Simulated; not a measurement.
# V3Au: one candidate structure, part 2 of 2

Where does V3Au go from the start given, BiF3 (D0_3) type (Fm-3m, No. 225)?

DFT PBE, scalar-relativistic, plane waves, PAW.

## (4) Relaxing cell and atoms

File input.yaml:

```yaml
crystal:
  lattice:
    - [0.0, 3.0741003629, 3.0741003629]
    - [3.0741003629, 0.0, 3.0741003629]
    - [3.0741003629, 3.0741003629, 0.0]
  atoms:
    - { symbol: V, position: [0.5, 0.5, 0.5] }
    - { symbol: V, position: [0.25, 0.25, 0.25] }
    - { symbol: V, position: [0.75, 0.75, 0.75] }
    - { symbol: Au, position: [0.0, 0.0, 0.0] }
basis:
  ecutwfc: 420
kpoints:
  mp_grid: { grid: [14, 14, 14] }
hamiltonian:
  xc: pbe
scf:
  occupations: { method: gaussian, width: 0.1 }
output:
  forces: true
  stress: true
  eigenvalues: true
relax:
  adjacent_minimum: "off"
  f_tol: 0.01
  max_steps: 80
  cell: { stress_tol: 0.05 }
```

Launch:

```
$ dft run input.yaml --threads 1 --pin off --max-ram 2560MiB --backend cpu --events-out ev --progress --plain --runs-dir out
```

Output:

```text
Warning: RAYON_NUM_THREADS=1 ignored (pool sized by the plan → 1); use --threads N
Engine: dft, aarch64-unknown-linux-gnu
Pseudopotentials: kind: paw
Pseudopotential: V, paw, valence charge 13, recommended cutoff 420 eV (normal), V.paw
Pseudopotential: Au, paw, valence charge 19, recommended cutoff 420 eV (normal), Au.paw
Functional definition: PBE
  parameter kappa = 0.804
  parameter beta = 0.06672455060314922
  exchange = pbe_x(kappa = kappa, mu = beta*pi^2/3)
  correlation = pbe_c(beta = beta)
Crystal: 4 atoms, lattice volume = 58.101 Å³
Basis set: ecut = 420 eV, 1139 PW (Γ), exchange–correlation on 60×60×60 points (8 copies of the dense FFT grid, shifted against one another)
Bands: 35, of which v1, the nominal top of the filled ones, is band 29 counted from 1 (28 counted from 0)
Symmetry: 48 space group operations
Space group: Fm-3m (ITA 225), of the structure as read, at distance tolerance 3.9e-5 Å
k-points: 104 of 2744
Non-local potential: V, projectors of the file, l = 0: 3, l = 1: 2, l = 2: 3, l = 3: 1
Non-local potential: Au, projectors of the file, l = 0: 3, l = 1: 2, l = 2: 2, l = 3: 1
PAW form: soft (Blöchl's): semilocal exchange-correlation on the pseudo side does not see the compensation charge
PAW one-centre angular grid: V, 590 points (default); XC on 64 Gauss nodes
PAW one-centre angular grid: Au, 590 points (default); XC on 64 Gauss nodes
Initial density: superposition of atomic densities (neutral atoms: chi_scale 0, normalization atom), corrected by the library's trained network
Initial wavefunctions: pseudopotential atomic-orbital guess
Functional: x = pbe(κ = 0.804, μ = 0.2195149727645171), c = pbe(β = 0.06672455060314922)
SCF iter   1: F=—  HF=-21886.106318 eV  |F-HF|=—  |Δ(HF+E_count)|=         —  Δρ=6.74e-3  dr2=8.52e-3  ethr=1.77e-3  ⟨swp⟩=3.5  Hψ=11011  notcnv=0
preconditioner: auto → Kerker (q_TF=auto, 2.728 Å⁻¹)  [metal: Δε(μ)=0.009 eV  Ē_g=4.456 eV  σ=0.100 eV  W_gap=0.05  n_scr=14 (ndim 8)  ℏωp=24.8 eV  f_vac=0.000  D(μ)=6.41/eV (n_scr^D=88)]
SCF iter   2: F=—  HF=-21886.108249 eV  |F-HF|=—  |Δ(HF+E_count)|=   1.93e-3  Δρ=3.83e-3  dr2=2.51e-3  ethr=1.47e-5  ⟨swp⟩=2.0  Hψ=5487  notcnv=0
SCF iter   3: F=—  HF=-21886.108796 eV  |F-HF|=—  |Δ(HF+E_count)|=   5.47e-4  Δρ=4.26e-4  dr2=6.64e-5  ethr=4.32e-6  ⟨swp⟩=2.2  Hψ=4595  notcnv=0
SCF iter   4: F=—  HF=-21886.108817 eV  |F-HF|=—  |Δ(HF+E_count)|=   2.13e-5  Δρ=1.18e-4  dr2=4.58e-6  ethr=1.14e-7  ⟨swp⟩=2.0  Hψ=4515  notcnv=0
SCF iter   5: F=—  HF=-21886.108818 eV  |F-HF|=—  |Δ(HF+E_count)|=   7.12e-7  Δρ=3.43e-5  dr2=5.76e-7  ethr=7.90e-9  ⟨swp⟩=2.0  Hψ=5267  notcnv=0
SCF iter   6: F=-21886.108818 eV  HF=-21886.108818 eV  |F-HF|=1.59e-8  |Δ(HF+E_count)|=   9.56e-8  Δρ=1.03e-5  dr2=4.17e-8  ethr=1.72e-10  ⟨swp⟩=6.2  Hψ=13680  notcnv=0
SCF 1 converged in 6 iterations: F = -21886.108818 eV  dr2 = 4.17e-8
relax step   1: F+E_penalty+E_count = -21886.10881766 eV  Δ(F+E_penalty+E_count) = +0.000e0 eV  max|allowed force component| = 4.395e-17 eV/Å  Δτ_max = 0.0000 Å  P = +0.130 GPa  Ω = 58.101 Å³  (6 SCF iters, dr2 threshold 1.00e-7 eV, accepted)
Crystal: 4 atoms, lattice volume = 58.167 Å³
Initial density: handed on by an earlier stage of this run
Initial wavefunctions: those handed on with the density
iter 1 solved again at ethr=2.74e-7 eV; its pass at ethr=3.10e-3 eV (dr2=1.59e-4 eV) is discarded
SCF iter   1: F=—  HF=-21886.108810 eV  |F-HF|=—  |Δ(HF+E_count)|=         —  Δρ=3.77e-4  dr2=1.68e-4  ethr=2.74e-7  ⟨swp⟩=1.0  Hψ=13482  notcnv=0
preconditioner: auto → Kerker (q_TF=auto, 2.727 Å⁻¹)  [metal: Δε(μ)=0.001 eV  Ē_g=4.463 eV  σ=0.100 eV  W_gap=0.01  n_scr=14 (ndim 8)  ℏωp=24.8 eV  f_vac=0.000  D(μ)=6.36/eV (n_scr^D=64)]
SCF iter   2: F=—  HF=-21886.108805 eV  |F-HF|=—  |Δ(HF+E_count)|=   5.06e-6  Δρ=1.60e-4  dr2=3.50e-5  ethr=2.74e-7  ⟨swp⟩=1.0  Hψ=3648  notcnv=0
SCF iter   3: F=—  HF=-21886.108798 eV  |F-HF|=—  |Δ(HF+E_count)|=   7.05e-6  Δρ=4.17e-5  dr2=1.41e-6  ethr=6.03e-8  ⟨swp⟩=2.0  Hψ=4542  notcnv=0
SCF iter   4: F=—  HF=-21886.108798 eV  |F-HF|=—  |Δ(HF+E_count)|=   3.00e-7  Δρ=1.36e-5  dr2=8.50e-8  ethr=2.43e-9  ⟨swp⟩=2.0  Hψ=6636  notcnv=0
iter 5 did not close the SCF: its close was put off for the readings that it lacked (scf_convergence_deferred on its scf_iter line)
SCF iter   5: F=-21886.108798 eV  HF=-21886.108798 eV  |F-HF|=1.80e-9  |Δ(HF+E_count)|=   2.32e-8  Δρ=3.10e-6  dr2=4.99e-9  ethr=1.47e-10  ⟨swp⟩=2.0  Hψ=5703  notcnv=0
SCF iter   6: F=-21886.108798 eV  HF=-21886.108798 eV  |F-HF|=2.66e-10  |Δ(HF+E_count)|=  3.82e-10  Δρ=8.45e-7  dr2=4.38e-10  ethr=8.60e-12  ⟨swp⟩=1.9  Hψ=11214  notcnv=0
SCF 2 converged in 6 iterations: F = -21886.108798 eV  dr2 = 4.38e-10
relax step   2: F+E_penalty+E_count = -21886.10879774 eV  Δ(F+E_penalty+E_count) = +1.992e-5 eV  max|allowed force component| = 2.059e-16 eV/Å  Δτ_max = 0.0000 Å  P = -0.078 GPa  Ω = 58.167 Å³  energy of the carried Pulay correction = -3.064e-5 eV  (6 SCF iters, dr2 threshold 4.22e-8 eV, accepted)
Crystal: 4 atoms, lattice volume = 58.142 Å³
iter 1 solved again at ethr=3.84e-8 eV; its pass at ethr=3.10e-3 eV (dr2=2.23e-5 eV) is discarded
SCF iter   1: F=—  HF=-21886.108808 eV  |F-HF|=—  |Δ(HF+E_count)|=         —  Δρ=1.41e-4  dr2=2.35e-5  ethr=3.84e-8  ⟨swp⟩=1.0  Hψ=13493  notcnv=0
preconditioner: auto → Kerker (q_TF=auto, 2.727 Å⁻¹)  [metal: Δε(μ)=0.001 eV  Ē_g=4.461 eV  σ=0.100 eV  W_gap=0.01  n_scr=14 (ndim 8)  ℏωp=24.8 eV  f_vac=0.000  D(μ)=6.37/eV (n_scr^D=64)]
SCF iter   2: F=—  HF=-21886.108823 eV  |F-HF|=—  |Δ(HF+E_count)|=   1.54e-5  Δρ=5.99e-5  dr2=4.96e-6  ethr=3.84e-8  ⟨swp⟩=1.0  Hψ=3649  notcnv=0
SCF iter   3: F=—  HF=-21886.108815 eV  |F-HF|=—  |Δ(HF+E_count)|=   7.78e-6  Δρ=1.55e-5  dr2=1.94e-7  ethr=8.55e-9  ⟨swp⟩=2.0  Hψ=4541  notcnv=0
iter 4 did not close the SCF: its close was put off for the readings that it lacked (scf_convergence_deferred on its scf_iter line)
SCF iter   4: F=-21886.108815 eV  HF=-21886.108815 eV  |F-HF|=9.12e-9  |Δ(HF+E_count)|=   4.15e-8  Δρ=5.07e-6  dr2=1.17e-8  ethr=3.34e-10  ⟨swp⟩=2.0  Hψ=6646  notcnv=0
iter 5 did not close the SCF: its close was put off for the readings that it lacked (scf_convergence_deferred on its scf_iter line)
SCF iter   5: F=-21886.108815 eV  HF=-21886.108815 eV  |F-HF|=2.47e-10  |Δ(HF+E_count)|=   3.27e-9  Δρ=1.15e-6  dr2=6.84e-10  ethr=2.01e-11  ⟨swp⟩=2.0  Hψ=5846  notcnv=0
SCF iter   6: F=-21886.108815 eV  HF=-21886.108815 eV  |F-HF|=3.27e-11  |Δ(HF+E_count)|=  4.73e-11  Δρ=3.12e-7  dr2=6.02e-11  ethr=1.18e-12  ⟨swp⟩=1.8  Hψ=10652  notcnv=0
SCF 3 converged in 6 iterations: F = -21886.108815 eV  dr2 = 6.02e-11
relax step   3: F+E_penalty+E_count = -21886.10881520 eV  Δ(F+E_penalty+E_count) = -1.746e-5 eV  max|allowed force component| = 2.128e-16 eV/Å  Δτ_max = 0.0000 Å  P = -0.000 GPa  Ω = 58.142 Å³  energy of the carried Pulay correction = -1.917e-5 eV  (6 SCF iters, dr2 threshold 1.51e-8 eV, accepted)
Initial wavefunctions: pseudopotential atomic-orbital guess (no wavefunctions were taken with the density)
iter 1 solved again at ethr=5.49e-8 eV; its pass at ethr=3.10e-3 eV (dr2=3.18e-5 eV) is discarded
SCF iter   1: F=—  HF=-21886.108821 eV  |F-HF|=—  |Δ(HF+E_count)|=         —  Δρ=1.64e-6  dr2=2.97e-10  ethr=5.49e-8  ⟨swp⟩=3.1  Hψ=20316  notcnv=0
eigensolver tolerance schedule: the retry pair's looser diagonalisation over-reported the residual by 107223.23 of it (diagonalisation noise at an unbounded share of the residual, at the tolerance the schedule requests for it); recorded, not acted on — ethr = c·dr2/N_el stays at c = 1.0e-1
preconditioner: auto → Kerker (q_TF=auto, 2.727 Å⁻¹)  [metal: Δε(μ)=0.001 eV  Ē_g=4.462 eV  σ=0.100 eV  W_gap=0.01  n_scr=14 (ndim 8)  ℏωp=24.8 eV  f_vac=0.000  D(μ)=6.36/eV (n_scr^D=64)]
SCF iter   2: F=—  HF=-21886.108835 eV  |F-HF|=—  |Δ(HF+E_count)|=   1.41e-5  Δρ=9.13e-7  dr2=1.40e-10  ethr=1.00e-12  ⟨swp⟩=3.1  Hψ=9068  notcnv=0
iter 3 did not close the SCF: its close was put off for the readings that it lacked (scf_convergence_deferred on its scf_iter line)
SCF iter   3: F=-21886.108835 eV  HF=-21886.108835 eV  |F-HF|=3.64e-12  |Δ(HF+E_count)|=  6.91e-11  Δρ=3.00e-7  dr2=1.85e-11  ethr=1.00e-12  ⟨swp⟩=1.0  Hψ=3640  notcnv=0
iter 4 did not close the SCF: its close was put off for the readings that it lacked (scf_convergence_deferred on its scf_iter line)
SCF iter   4: F=-21886.108835 eV  HF=-21886.108835 eV  |F-HF|=3.64e-12  |Δ(HF+E_count)|=  7.28e-12  Δρ=6.47e-8  dr2=1.49e-12  ethr=1.00e-12  ⟨swp⟩=1.0  Hψ=3640  notcnv=0
iter 5 did not close the SCF: its close was put off for the readings that it lacked (scf_convergence_deferred on its scf_iter line)
SCF iter   5: F=-21886.108835 eV  HF=-21886.108835 eV  |F-HF|=0.00e0  |Δ(HF+E_count)|=  3.64e-12  Δρ=2.39e-8  dr2=2.99e-13  ethr=1.00e-12  ⟨swp⟩=1.0  Hψ=3640  notcnv=0
iter 6 did not close the SCF: its close was put off for the readings that it lacked (scf_convergence_deferred on its scf_iter line)
SCF iter   6: F=-21886.108835 eV  HF=-21886.108835 eV  |F-HF|=0.00e0  |Δ(HF+E_count)|=    0.00e0  Δρ=1.04e-8  dr2=5.28e-14  ethr=1.00e-12  ⟨swp⟩=1.0  Hψ=3640  notcnv=0
SCF iter   7: F=-21886.108835 eV  HF=-21886.108835 eV  |F-HF|=7.28e-12  |Δ(HF+E_count)|=  7.28e-12  Δρ=2.54e-9  dr2=4.40e-15  ethr=1.00e-12  ⟨swp⟩=1.0  Hψ=7698  notcnv=0
SCF 4 converged in 7 iterations: F = -21886.108835 eV  dr2 = 4.40e-15
relax step   4: F+E_penalty+E_count = -21886.10883537 eV  Δ(F+E_penalty+E_count) = -2.017e-5 eV  max|allowed force component| = 2.105e-16 eV/Å  Δτ_max = 0.0000 Å  P = -0.000 GPa  Ω = 58.142 Å³  stress off target by 2.52e-4 GPa  SCF on the basis re-selected at this cell (its energy is not comparable with the rows above)  (7 SCF iters)
basis re-selected at this cell: Δ(F+E_penalty+E_count) = -2.017e-5 eV, ΔP = -0.000 GPa vs the last step (what re-selecting the basis moved, of the pressure what is left beyond the Pulay correction that the steps carried, after the strain that the cell walked since its last selection, with what the two solves' SCF thresholds leave and, on support functions, any second-order correction that the steps lacked; it is no measure of the basis error at this ecutwfc). This SCF's stress stands 2.52e-4 GPa from its target on what of the cell is left free (relax.cell.stress_tol is 5.00e-2 GPa) and its largest allowed force component is 2.10e-16 eV/Å (relax.f_tol is 1.00e-2 eV/Å): within both
SCF converged after 7 iterations
Free energy (F): -21886.108835 eV
Harris-Foulkes:  -21886.108835 eV  (|F-HF|=7.28e-12)
Internal energy: -21886.077016 eV  (E = F + TS)
E sigma→0 (E₀):  -21886.092926 eV
Entropy (-TS):   -0.031819 eV (-7.955 meV/atom)
Fermi energy:    18.036245 eV
--- Per-component energies (eV) ---
  E_band       = -669.708581
  E_kinetic    = 1609.754993
  E_local      = -4478.703020  (includes V_loc(G=0)·N_el)
  E_nonlocal   = -66.143423
  E_hartree    = 1994.041383
  E_xc         = -619.911415
  E_vxc        = -772.163868  (∫ρ·V_xc dr)
  E_paw        = -13042.069457  (= ΣΔE_a)
  E_vpaw       = -950.538115  (= ΣTr[D̂ρ^β])
  E_aug_tail   = 0.002086  (compensation charges beyond the density's cutoff)
  E_ewald      = -7283.048164
  E_smearing   = -0.031819  (= −TS)
  E_closure    = -0.000000  (closes the sum)
  Σ components = -21886.108835   (vs F -21886.108835, Δ=0.00e0)
--- Forces (eV/Å), atoms counted from 1 ---
  atom   1  V     -0.00000000    -0.00000000    -0.00000000
  atom   2  V     -0.00000000     0.00000000     0.00000000
  atom   3  V      0.00000000    -0.00000000    -0.00000000
  atom   4  Au    -0.00000000    -0.00000000    -0.00000000
  max |Σ_I F_I| component: 4.63e-17 eV/Å
--- Stress (GPa, compression-positive) ---
       -0.000252       0.000000       0.000000
        0.000000      -0.000252       0.000000
       -0.000000       0.000000      -0.000252
  P = ⅓ Tr σ = -0.0003 GPa (-0.003 kbar)
--- Band table (eV; the first three rows and the last of 104) ---
  k-point 0: bands = ["-88.6268", "-46.2264", "-46.1785", "-45.6724", "-40.0141", "-40.0141", "-40.0141", "-20.0981", "-20.0981", "-20.0981", "-20.0523", "-20.0523", "-20.0523", "-19.4946", "-19.4946", "-19.4946", "9.6792", "12.1251", "12.1251", "12.4385", "12.4385", "12.4385", "16.1630", "16.1630", "16.1630", "17.4471", "17.4471", "17.5656", "17.5656", "17.5656", "20.0310", "20.0310", "20.1299", "20.1299", "20.3875"]
  k-point 1: bands = ["-88.6268", "-46.2255", "-46.1789", "-45.6729", "-40.0141", "-40.0141", "-40.0140", "-20.1065", "-20.0998", "-20.0998", "-20.0515", "-20.0515", "-20.0426", "-19.4963", "-19.4937", "-19.4937", "9.7513", "12.1466", "12.1466", "12.4272", "12.4428", "12.4428", "16.1061", "16.1499", "16.1499", "17.4650", "17.4650", "17.5574", "17.5574", "17.5909", "19.9890", "19.9890", "20.1150", "20.1150", "20.1898"]
  k-point 2: bands = ["-88.6268", "-46.2230", "-46.1802", "-45.6744", "-40.0141", "-40.0141", "-40.0138", "-20.1190", "-20.1044", "-20.1044", "-20.0496", "-20.0496", "-20.0271", "-19.5003", "-19.4910", "-19.4910", "9.9632", "12.2065", "12.2065", "12.4003", "12.4568", "12.4568", "15.9382", "16.1199", "16.1199", "17.4036", "17.4036", "17.6408", "17.6408", "17.6562", "19.6732", "19.8662", "19.8662", "20.0741", "20.0741"]
  k-point 103: bands = ["-88.6268", "-46.1974", "-46.1946", "-45.6874", "-40.0146", "-40.0135", "-40.0129", "-20.2128", "-20.1251", "-20.1119", "-20.0781", "-19.9794", "-19.9764", "-19.5099", "-19.4884", "-19.4585", "12.0760", "12.1170", "12.2587", "12.6455", "12.6795", "12.8703", "15.2090", "15.7799", "16.7941", "16.9617", "17.2510", "17.2516", "17.4207", "18.2750", "18.5127", "18.7673", "19.6089", "20.0074", "20.0442"]
--- Relaxed structure (3 steps of the walk, 3 accepted, 1 SCFs on fresh bases) ---
  F+E_penalty+E_count = -21886.10883537 eV   max|allowed force component| = 2.105e-16 eV/Å   (the final SCF, on the basis selected at the relaxed cell)
  cell:  # Å, volume = 58.1423 Å³
    - [1.5923037602798716e-35, 3.074826683753738, 3.074826683753738]
    - [3.074826683753738, -3.184607520559735e-36, 3.074826683753738]
    - [3.074826683753738, 3.074826683753738, -1.0509204817847153e-34]
  atoms:
    - { symbol: V, position: [0.5, 0.5, 0.5] }
    - { symbol: V, position: [0.25, 0.25, 0.25] }
    - { symbol: V, position: [0.75, 0.75, 0.75] }
    - { symbol: Au, position: [1.885420164677612e-35, -1.787529231303328e-35, -1.9649565480442177e-35] }
```

Wall time 39 s (1 thread of Arm Neoverse V2, shared host); peak memory 0.45 GiB.

Relaxation path:

```csv
step,E - E(step 1) (eV/cell),largest force component (eV/Å),pressure (GPa),volume (Å³)
1,0.0000,0.0000,0.13,58.10
2,0.0000,0.0000,-0.08,58.17
3,0.0000,0.0000,0.00,58.14
4,0.0000,0.0000,0.00,58.14
```

Step 1 is the start. Step 4 repeats the geometry before it on a plane-wave basis chosen anew for that cell, so its energy need not be comparable with the rows above.

Lengths and angles in the start's conventional setting:

|  | before | after | change |
| --- | --- | --- | --- |
| a (Å) | 6.148 | 6.150 | 0.0 % |
| b (Å) | 6.148 | 6.150 | 0.0 % |
| c (Å) | 6.148 | 6.150 | 0.0 % |
| volume (Å³/atom) | 14.53 | 14.54 | +0.1 % |
| shortest distance (Å) | 2.662 | 2.663 | 0.0 % |
| space group (0.01 Å) | Fm-3m | Fm-3m | same |

Forces and stress were held to the start's 48 operations: a distortion of lower symmetry was not tested.

## (5) Variant: dispersion d4, occupations.method tetrahedron, width left out

input.yaml: that of step 4 with these lines changed.

```diff
@@ -16,8 +16,9 @@
   xc: pbe
+  dispersion: d4
 scf:
-  occupations: { method: gaussian, width: 0.1 }
+  occupations: { method: tetrahedron }
 output:
   forces: true
+  eigenvalues: true
   stress: true
-  eigenvalues: true
 relax:
```

Launch:

```
$ dft run input.yaml --threads 1 --pin off --max-ram 2560MiB --backend cpu --events-out ev --progress --plain --runs-dir out
```

Output, cut to the lines that bear on the results:

```text
Warning: relax: with tetrahedron occupations the Hellmann–Feynman forces and the energy need not agree along the walk (scf.occupations.method in the input reference, under Limitations); prefer a smearing scheme for the relaxation and re-run the relaxed geometry with tetrahedron [...]
Warning: output.forces, output.stress, relax.cell or npt_langevin: where a Kohn–Sham band that disperses or a degenerate level is filled in part under the method tetrahedron, the forces or the stress that this run publishes need not agree with its energy (scf.occupations.method in the [...]
Warning: RAYON_NUM_THREADS=1 ignored (pool sized by the plan → 1); use --threads N
[...]
Pseudopotentials: kind: paw
[...]
        0.000000       0.000000       0.006312
  P = ⅓ Tr σ = 0.0063 GPa (0.063 kbar)
--- Band table (eV; the first three rows and the last of 104) ---
[...]
--- Relaxed structure (4 steps of the walk, 4 accepted, 1 SCFs on fresh bases) ---
  F+E_penalty+E_count = -21887.76902237 eV   max|allowed force component| = 2.082e-16 eV/Å   (the final SCF, on the basis selected at the relaxed cell)
  cell:  # Å, volume = 56.7529 Å³
    - [-2.802454616537097e-34, 3.050137506802745, 3.050137506802745]
    - [3.050137506802745, -1.783380213068934e-34, 3.050137506802745]
    - [3.050137506802745, 3.050137506802745, -1.2738430082238977e-34]
  atoms:
    - { symbol: V, position: [0.5, 0.5, 0.5] }
    - { symbol: V, position: [0.25, 0.25, 0.25] }
    - { symbol: V, position: [0.75, 0.75, 0.75] }
    - { symbol: Au, position: [-4.839788927857951e-34, 8.223552191495695e-34, 4.370116387105919e-34] }
```

It took 56 s on 1 thread of Arm Neoverse V2, shared host; peak memory 0.45 GiB.

```csv
run,ending,energy change,pressure (GPa),gap (eV),force (eV/Å),cycles,time
step 4,converged,0,0.0,0.00,0.00,-,39 s
variant,converged,-419.0 meV/atom (σ→0) (offset of the dispersion model),0.0,0.00,0.00,48,56 s
```

Changing the dispersion term and smearing moves the energy by -419.0 meV/atom (σ→0 values), and the final volume goes from 58.14 to 56.75 Å³. Cost: 56 s against 39 s.

## (6) Results

The summary covers parts 1 to 2. Changes of volume or cell count from the first structure of part 1.

Formation energies count from the elements, computed with the same settings in runs not shown here.

```
                          quantity                                                                      value
               cell (conventional)  a = 6.150 Å, b = 6.150 Å, c = 6.150 Å, α = 90.00°, β = 90.00°, γ = 90.00°
                       space group                                                            Fm-3m (No. 225)
                            volume                                                              14.54 Å³/atom
                   gap on the mesh                                                               none (metal)
formation energy from the elements                                                             +0.117 eV/atom
```

**Reading.** The space group stayed Fm-3m, and from the first guess the volume went from 15.29 to 14.54 Å³/atom. The formation energy of +0.12 eV/atom is positive, so the elements lie lower than this structure; another structure of the compound can lie lower. Spin-orbit coupling is left out for Au.
